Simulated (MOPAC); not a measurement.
# CHFSSe (SMILES FC(S)=[Se]): PM6-ORG, part 2 of 2

MOPAC 23.2.5.

## (3) The doublet cation: the energy at PM6-ORG

run.mop

```
PM6-ORG 1SCF CHARGE=1 DISP THREADS=1 AUX(PRECISION=6)
PM6-ORG energy

F     -0.744285 1    -0.408015 1     0.941475 1
C     -0.346755 1    -0.183499 1    -0.325348 1
S      1.256798 1     0.580339 1    -0.164301 1
Se    -1.433747 1    -0.669391 1    -1.617848 1
H      1.369608 1     0.598126 1     1.172097 1
```

Run with:

```bash
$ mopac run.mop
```

run.out:

```text
MOPAC v23.2.5
PM6-ORG CALCULATION RESULTS

 *  PM6-ORG    - The PM6-ORG Hamiltonian to be used
 *
 *
 *
 *                 CHARGE ON SYSTEM = +1
 *
 *
 *
 *  1SCF       - DO 1 SCF AND THEN STOP
 *  THREADS=1  - MULTI-THREADING NOT USED
 *  AUX        - OUTPUT AUXILIARY INFORMATION
 *  DISP       - PRINT DISPERSION AND HYDROGEN BOND ENERGIES
PM6-ORG 1SCF CHARGE=1 DISP THREADS=1 AUX(PRECISION=6)
 PM6-ORG energy

   ATOM   CHEMICAL          X               Y               Z
  NUMBER   SYMBOL      (ANGSTROMS)     (ANGSTROMS)     (ANGSTROMS)

     1       F         -0.74428500  *  -0.40801500  *   0.94147500  *
     2       C         -0.34675500  *  -0.18349900  *  -0.32534800  *
     3       S          1.25679800  *   0.58033900  *  -0.16430100  *
     4      Se         -1.43374700  *  -0.66939100  *  -1.61784800  *
     5       H          1.36960800  *   0.59812600  *   1.17209700  *

          CARTESIAN COORDINATES

    NO.       ATOM           X           Y           Z

     1         F         -0.7443     -0.4080      0.9415
     2         C         -0.3468     -0.1835     -0.3253
     3         S          1.2568      0.5803     -0.1643
     4        Se         -1.4337     -0.6694     -1.6178
     5         H          1.3696      0.5981      1.1721

           Empirical Formula: C H F S Se  =     5 atoms

      MOLECULAR POINT GROUP   :   Cs

          UHF CALCULATION, NO. OF ALPHA ELECTRONS =   12
                           NO. OF BETA  ELECTRONS =   11

 -------------------------------------------------------------------------------
 PM6-ORG 1SCF CHARGE=1 DISP THREADS=1 AUX(PRECISION=6)
 PM6-ORG energy

     1SCF WAS SPECIFIED, SO BFGS WAS NOT USED
     SCF FIELD WAS ACHIEVED

                              PM6-ORG CALCULATION

          FINAL HEAT OF FORMATION =        179.05324 KCAL/MOL =     749.15878 KJ/MOL

          TOTAL ENERGY            =     -21416.23875 KCAL/MOL = ELECTRONIC ENERGY + CORE-CORE REPULSION
          ENERGY OF ATOMS         =      21600.44158 KCAL/MOL
                              SUM =        184.20283 KCAL/MOL
          DISPERSION ENERGY       =         -5.14959 KCAL/MOL
                              SUM =        179.05324 KCAL/MOL = FINAL HEAT OF FORMATION

          TOTAL ENERGY            =       -928.69601 EV
          ELECTRONIC ENERGY       =      -2090.95812 EV
          CORE-CORE REPULSION     =       1162.26211 EV
          COSMO AREA              =        114.34 SQUARE ANGSTROMS
          COSMO VOLUME            =        101.98 CUBIC ANGSTROMS

          IONIZATION POTENTIAL    =         13.230712 EV
          ALPHA SOMO LUMO (EV)    =        -13.576 -6.240
          BETA  SOMO LUMO (EV)    =        -13.231 -7.723
          NO. OF ALPHA ELECTRONS  =         12
          NO. OF BETA  ELECTRONS  =         11
          MOLECULAR WEIGHT        =        143.0373         POINT GROUP:  Cs

          MOLECULAR DIMENSIONS (Angstroms)

            Atom       Atom       Distance
            H     5   Se     4     4.15321
            S     3    F     1     2.31877
           Se     4    F     1     0.00017

          SCF CALCULATIONS        =          1

          WALL-CLOCK TIME         =      0.023 SECONDS
          COMPUTATION TIME        =      0.025 SECONDS

   ATOM   CHEMICAL          X               Y               Z
  NUMBER   SYMBOL      (ANGSTROMS)     (ANGSTROMS)     (ANGSTROMS)

     1       F         -0.74428500  *  -0.40801500  *   0.94147500  *
     2       C         -0.34675500  *  -0.18349900  *  -0.32534800  *
     3       S          1.25679800  *   0.58033900  *  -0.16430100  *
     4      Se         -1.43374700  *  -0.66939100  *  -1.61784800  *
     5       H          1.36960800  *   0.59812600  *   1.17209700  *

                             CARTESIAN COORDINATES

   1    F       -0.744285000    -0.408015000     0.941475000
   2    C       -0.346755000    -0.183499000    -0.325348000
   3    S        1.256798000     0.580339000    -0.164301000
   4   Se       -1.433747000    -0.669391000    -1.617848000
   5    H        1.369608000     0.598126000     1.172097000

           Empirical Formula: C H F S Se  =     5 atoms

      MOLECULAR POINT GROUP   :   Cs

          ALPHA EIGENVALUES
 -46.78332 -41.36210 -36.68088 -24.44969 -21.65186 -21.01963 -20.87479 -17.62992
 -16.27484 -15.76021 -14.49872 -13.57649  -6.23977  -5.64277  -4.73435  -4.22894
  -3.55855  -3.09285  -2.93103  -2.85175  -2.21020  -0.59517

           BETA EIGENVALUES
 -46.48130 -37.80656 -35.19395 -24.11501 -21.63819 -21.21074 -20.50900 -17.19675
 -16.30752 -16.01260 -13.23071  -7.72316  -6.88419  -5.47786  -4.63623  -4.20428
  -3.56837  -3.14556  -3.02531  -2.85164  -2.27366  -0.62365

              NET ATOMIC CHARGES AND DIPOLE CONTRIBUTIONS

  ATOM NO.   TYPE          CHARGE      No. of ELECS.   s-Pop       p-Pop       d-Pop
    1          F          -0.139106        7.1391     1.97994     5.15916
    2          C          -0.062135        4.0621     1.18273     2.87940
    3          S           0.288324        5.7117     1.91326     3.70821     0.09021
    4         Se           0.799853        5.2001     1.95857     3.24157
    5          H           0.113064        0.8869     0.88694
 DIPOLE           X         Y         Z       TOTAL
 POINT-CHG.     0.594     0.348    -2.381     2.478
 HYBRID         0.537     0.202     2.041     2.120
 SUM            1.130     0.550    -0.340     1.302

          ATOMIC ORBITAL ELECTRON POPULATIONS

     Atom    s        px        py        pz      x^2-y^2     xz        z^2       yz        xy
    1  F   1.97994   1.92015   1.93233   1.30668
    2  C   1.18273   1.00644   0.97780   0.89515
    3  S   1.91326   1.04338   1.54125   1.12358   0.01785   0.00420   0.04593   0.00086   0.02138
    4 Se   1.95857   1.01205   1.30275   0.92678
    5  H   0.88694

                    (SZ)    =    0.500000
                    (S**2)  =    0.911581

          ATOMIC ORBITAL SPIN POPULATIONS

    Atom   Total    s     px     py     pz   x^2-y^2  xz     z^2    yz     xy
         Atomic
    1  F  0.0441  0.000 -0.003 -0.013  0.060
    2  C -0.2770 -0.014 -0.061 -0.173 -0.029
    3  S -0.0944 -0.004  0.008 -0.098  0.000 -0.000 -0.000  0.001 -0.000 -0.001
    4 Se  1.3256  0.011  0.461  0.388  0.465
    5  H  0.0018  0.002

 *                    *
 * JOB ENDED NORMALLY *
 *                    *

 TOTAL JOB TIME:             0.02 SECONDS

 == MOPAC DONE ==
```

It took 0.04 s on 1 thread of Arm Neoverse V2, shared host.

## (4) What came out

This closing draws on all 2 parts.

Level: PM6-ORG.

| quantity | value |
| --- | --- |
| run 2, PM6-ORG: heat of formation | -7.1 kcal/mol |
| run 2, PM6-ORG: lowest harmonic wavenumber | 236 cm⁻¹ |
| run 2, PM6-ORG: highest harmonic wavenumber | 2877 cm⁻¹ |
| run 2, PM6-ORG: zero-point energy | 45.4 kJ/mol |
| doublet cation: total energy | -34.12895 Eh |
| doublet cation: HOMO energy (over α and β) | -13.23 eV |
| doublet cation: LUMO energy (over α and β) | -7.72 eV |
| doublet cation: dispersion energy | -21.55 kJ/mol |
| doublet cation: heat of formation | 179.1 kcal/mol |
| doublet cation: ⟨S²⟩ | 0.912 |
| vertical ionisation energy (to the doublet cation) | 8.071 eV |

The vertical ionisation energy comes to 8.07 eV (186 kcal/mol). All 9 modes (run 2, PM6-ORG) are real, so the shape is a minimum at this level. ⟨S²⟩ (doublet cation) is 0.91 where a pure doublet has 0.75: the reference is spin-contaminated.
